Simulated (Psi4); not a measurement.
# GaH2O2 (SMILES [OH][Ga][OH]): UPBE/def2-SVPD

What is the vertical ionisation energy of GaH2O2 at UPBE/def2-SVPD? 

The results are computed with Psi4 1.11.

2 further runs of the same task are left out: 2 set aside as unsound or not needed.

### 1 Starting point

The species is GaH2O2 (5 atoms), meant as a doublet with charge 0. As SMILES, `[OH][Ga][OH]`. Geometry: relaxed at PBE0-D4/def2-TZVP. This is one conformer, not always the lowest.

Bond lengths: O1–Ga2 1.804 Å, Ga2–O3 1.795 Å, O1–H4 0.960 Å, O3–H5 0.963 Å. Angles: O1–Ga2–O3 114.9°, Ga2–O1–H4 114.9°, Ga2–O3–H5 111.1°.

### 2 Energy and forces at UPBE/def2-SVPD

Contents of job.dat:

```
memory 2200 mb

molecule geom {
  0 2
  O     -0.370600     0.021600    -1.274400
  Ga    -0.311700    -0.753800     0.353600
  O      0.618200     0.154900     1.591100
  H     -0.867400    -0.464600    -1.936500
  H      0.981500     0.968200     1.224700
  symmetry c1
  no_reorient
  no_com
}

set {
  reference uks
  puream true
  e_convergence 1e-09
  d_convergence 1e-08
  scf_type pk
  dft_radial_points 99
  dft_spherical_points 590
  maxiter 100
}

E, wfn = gradient("pbe/def2-SVPD", return_wfn=True)
oeprop(wfn, "QUADRUPOLE", "WIBERG_LOWDIN_INDICES", "MULLIKEN_CHARGES", title="PBE")
```

Command:

```
psi4 -n 1 job.dat job.out
```

job.out:

```text
[...]
  Running in c1 symmetry.
[...]
  Nuclear repulsion =  182.431292115847441
[...]
  Multiplicity = 2
[...]
  Nalpha       = 25
  Nbeta        = 24
[...]
    Number of basis functions: 100
[...]
   @UKS iter   1: -2073.87028223470452   -1.55709e+00   2.65708e-02 DIIS/ADIIS
[...]
   @UKS iter  15: -2075.73588270399841   -2.72848e-12   2.74231e-09 DIIS
[...]
   @S^2 Observed:                7.518352610E-01
[...]
    Orbital Energies [Eh]
    ---------------------
    Alpha Occupied:
       1A   -370.916421     2A    -45.332262     3A    -40.189463
       4A    -40.187630     5A    -40.186216     6A    -18.775856
       7A    -18.765119     8A     -5.284820     9A     -3.616933
      10A     -3.612072    11A     -3.608391    12A     -0.899931
      13A     -0.890105    14A     -0.749062    15A     -0.748854
      16A     -0.746637    17A     -0.742339    18A     -0.738272
      19A     -0.464074    20A     -0.429633    21A     -0.340311
      22A     -0.301314    23A     -0.291310    24A     -0.267485
      25A     -0.205644
    Alpha Virtual:
[...]
  @UKS Final Energy: -2075.73588270399841
   => Energetics <=
    Nuclear Repulsion Energy =            182.4312921158474410
    One-Electron Energy =               -3255.1014040718164324
    Two-Electron Energy =                1089.4280174303585227
    DFT Exchange-Correlation Energy =     -92.4937881783879732
    Empirical Dispersion Energy =           0.0000000000000000
    VV10 Nonlocal Energy =                  0.0000000000000000
    Total Energy =                      -2075.7358827039984135
[...]
  -Total Gradient:
     Atom            X                  Y                   Z
    ------   -----------------  -----------------  -----------------
       1       -0.005848726907    -0.011726480388     0.003379085219
       2        0.006895598978     0.013588405231    -0.003544157415
       3       -0.002376788660     0.003784829506    -0.014519099100
       4        0.006741110950     0.005938727445     0.010191961810
       5       -0.005437018741    -0.011601092489     0.004440155015
[...]
 Multipole Moments:
 ------------------------------------------------------------------------------------
     Multipole            Electronic (a.u.)      Nuclear  (a.u.)        Total (a.u.)
 ------------------------------------------------------------------------------------
 L = 1.  Multiply by 2.5417464519 to convert [e a0] to [Debye]
 Dipole X            :         13.9443583          -14.3010694           -0.3567111
 Dipole Y            :         40.1953615          -40.5387828           -0.3434213
 Dipole Z            :        -24.6411350           24.1571250           -0.4840101
 Magnitude           :                                                    0.6924209
 L = 2.  Multiply by 1.3450342976 to convert [e a0^2] to [Debye ang]
 Quadrupole XX       :        -51.3835801           31.7243165          -19.6592636
 Quadrupole XY       :        -31.9689066           33.3503864            1.3814799
[...]
  Mulliken Charges: (a.u.)
   Center  Symbol    Alpha    Beta     Spin     Total
       1     O     4.35597  4.21304  0.14292 -0.56901
       2    GA    15.45060 14.66100  0.78961  0.88840
       3     O     4.36460  4.29294  0.07166 -0.65754
       4     H     0.41957  0.43199 -0.01242  0.14844
       5     H     0.40926  0.40103  0.00823  0.18971
   Total alpha = 25.00000, Total beta = 24.00000, Total charge = -0.00000
  Wiberg Bond Indices using Orthogonal Lowdin Orbitals:
  Total Bond Index:
[...]
```

Run time: 20 s. Hardware: 1 thread of Intel Xeon 6975P-C (Granite Rapids), shared host; peak memory 1.1 GiB.

### 3 The singlet cation

Contents of gah2o2.json:

```json
{
 "schema_name": "qcschema_input",
 "schema_version": 1,
 "molecule": {
  "schema_name": "qcschema_molecule",
  "schema_version": 2,
  "symbols": ["O", "Ga", "O", "H", "H"],
  "geometry": [-0.7003325, 0.04081808, -2.40826697, -0.58902763, -1.42447555, 0.66820716, 1.16822869, 0.29271858, 3.00674324, -1.63914844, -0.87796676, -3.65945464, 1.85476619, 1.82963283, 2.31434758],
  "molecular_charge": 1,
  "molecular_multiplicity": 1,
  "fix_symmetry": "c1"
 },
 "driver": "gradient",
 "model": {
  "method": "pbe",
  "basis": "def2-SVPD"
 },
 "keywords": {
  "puream": true,
  "e_convergence": 1e-09,
  "d_convergence": 1e-08,
  "scf_type": "pk",
  "dft_radial_points": 99,
  "dft_spherical_points": 590
 }
}
```

Command:

```
psi4 --qcschema gah2o2.json -n 1 --memory 2200MB
```

stdout:

```text
[...]
  Running in c1 symmetry.
[...]
  Nuclear repulsion =  182.431292315846804
[...]
  Multiplicity = 1
[...]
  Nalpha       = 24
  Nbeta        = 24
[...]
    Number of basis functions: 100
[...]
   @RKS iter   1: -2073.76482870610062   -1.45163e+00   2.57998e-02 ADIIS/DIIS
[...]
   @RKS iter  14: -2075.40654189042107   -6.36646e-12   2.53191e-09 DIIS
[...]
    Orbital Energies [Eh]
    ---------------------
    Doubly Occupied:
       1A   -371.229199     2A    -45.642423     3A    -40.499488
       4A    -40.498926     5A    -40.495727     6A    -19.043766
       7A    -19.015168     8A     -5.595223     9A     -3.925244
      10A     -3.925059    11A     -3.916390    12A     -1.155837
      13A     -1.138365    14A     -1.057292    15A     -1.057205
      16A     -1.051262    17A     -1.043107    18A     -1.037210
      19A     -0.713379    20A     -0.672775    21A     -0.589513
      22A     -0.538409    23A     -0.534287    24A     -0.504497
[...]
  @RKS Final Energy: -2075.40654189042107
   => Energetics <=
    Nuclear Repulsion Energy =            182.4312923158468038
    One-Electron Energy =               -3241.1792410273264977
    Two-Electron Energy =                1075.5301315433084710
    DFT Exchange-Correlation Energy =     -92.1887247222500577
    Empirical Dispersion Energy =           0.0000000000000000
    VV10 Nonlocal Energy =                  0.0000000000000000
    Total Energy =                      -2075.4065418904210674
[...]
 Multipole Moments:
 ------------------------------------------------------------------------------------
     Multipole            Electronic (a.u.)      Nuclear  (a.u.)        Total (a.u.)
 ------------------------------------------------------------------------------------
 L = 1.  Multiply by 2.5417464519 to convert [e a0] to [Debye]
 Dipole X            :         -2.0226540            1.3598249           -0.6628290
 Dipole Y            :         -4.0456816            3.2045837           -0.8410980
 Dipole Z            :          1.1569169           -1.6796047           -0.5226878
 Magnitude           :                                                    1.1916336
[...]
  -Total Gradient:
     Atom            X                  Y                   Z
    ------   -----------------  -----------------  -----------------
       1        0.001764314040     0.016871861916    -0.025846036742
       2       -0.022601813922    -0.042812318430     0.008445462541
       3        0.015884081742     0.037815020527    -0.020239569705
       4        0.010681445563     0.005298754717     0.023812214799
       5       -0.005752520047    -0.017186767509     0.013776040459
[...]
```

The result, in JSON:

```text
{
 "driver": "gradient",
 "model": {
  "method": "pbe",
  "basis": "def2-SVPD"
 },
 "success": true,
 "return_result": [0.0017643140403688085, 0.016871861916309183, -0.025846036742044456, -0.022601813921813305, -0.042812318430471924, 0.00844546254129308, 0.015884081741731032, 0.037815020526843546, -0.020239569704517207, 0.010681445562923941, 0.005298754717204368, 0.0238122147990788, -0.005752520046764326, -0.017186767508732992, 0.013776040459461361],
 "properties": {
  "calcinfo_nbasis": 100,
  "calcinfo_nmo": 100,
  "calcinfo_nalpha": 24,
  "calcinfo_nbeta": 24,
  "calcinfo_natom": 5,
  "nuclear_repulsion_energy": 182.4312923158468,
  "return_energy": -2075.406541890421,
  "return_gradient": [0.0017643140403688085, 0.016871861916309183, -0.025846036742044456, -0.022601813921813305, -0.042812318430471924, 0.00844546254129308, 0.015884081741731032, 0.037815020526843546, -0.020239569704517207, 0.010681445562923941, 0.005298754717204368, 0.0238122147990788, -0.005752520046764326, -0.017186767508732992, 0.013776040459461361],
  "scf_one_electron_energy": -3241.1792410273265,
  "scf_two_electron_energy": 1075.5301315433085,
  "scf_xc_energy": -92.18872472225006,
  "scf_dipole_moment": [-0.6628290146149052, -0.8410979589769809, -0.522687787368112],
  "scf_total_energy": -2075.406541890421,
  "scf_total_gradient": [0.0017643140403688085, 0.016871861916309183, -0.025846036742044456, -0.022601813921813305, -0.042812318430471924, 0.00844546254129308, 0.015884081741731032, 0.037815020526843546, -0.020239569704517207, 0.010681445562923941, 0.005298754717204368, 0.0238122147990788, -0.005752520046764326, -0.017186767508732992, 0.013776040459461361],
  "scf_iterations": 14
 }
}
```

Run time: 15 s. Hardware: 1 thread of Intel Xeon 6975P-C (Granite Rapids), shared host; peak memory 1.1 GiB.

### 4 Summary of results

Level: UPBE/def2-SVPD.

| quantity | value |
| --- | --- |
| doublet GaH2O2: total energy | -2075.73588 Eh |
| doublet GaH2O2: dipole moment | 1.76 D |
| doublet GaH2O2: HOMO energy (highest over α and β) | -5.60 eV |
| doublet GaH2O2: LUMO energy (lowest over α and β) | -4.37 eV |
| doublet GaH2O2: ⟨S²⟩ | 0.752 |
| doublet GaH2O2: largest force on an atom | 0.804 eV/Å |
| singlet cation: total energy | -2075.40654 Eh |
| singlet cation: HOMO energy | -13.73 eV |
| singlet cation: LUMO energy | -12.30 eV |
| singlet cation: HOMO–LUMO gap | 1.42 eV |
| singlet cation: largest force on an atom | 2.527 eV/Å |
| vertical ionisation energy (to the singlet cation) | 8.962 eV |

What this shows: The vertical ionisation energy comes to 8.96 eV (207 kcal/mol). The largest force (doublet GaH2O2) is 0.80 eV/Å: the shape isn't a stationary point for this species at this level. Only the singlet of the ionised species was computed; a triplet could lie lower. Mulliken charges (doublet GaH2O2) run from -0.66 on O3 to +0.89 on Ga2; in a basis this large or diffuse they mean little.
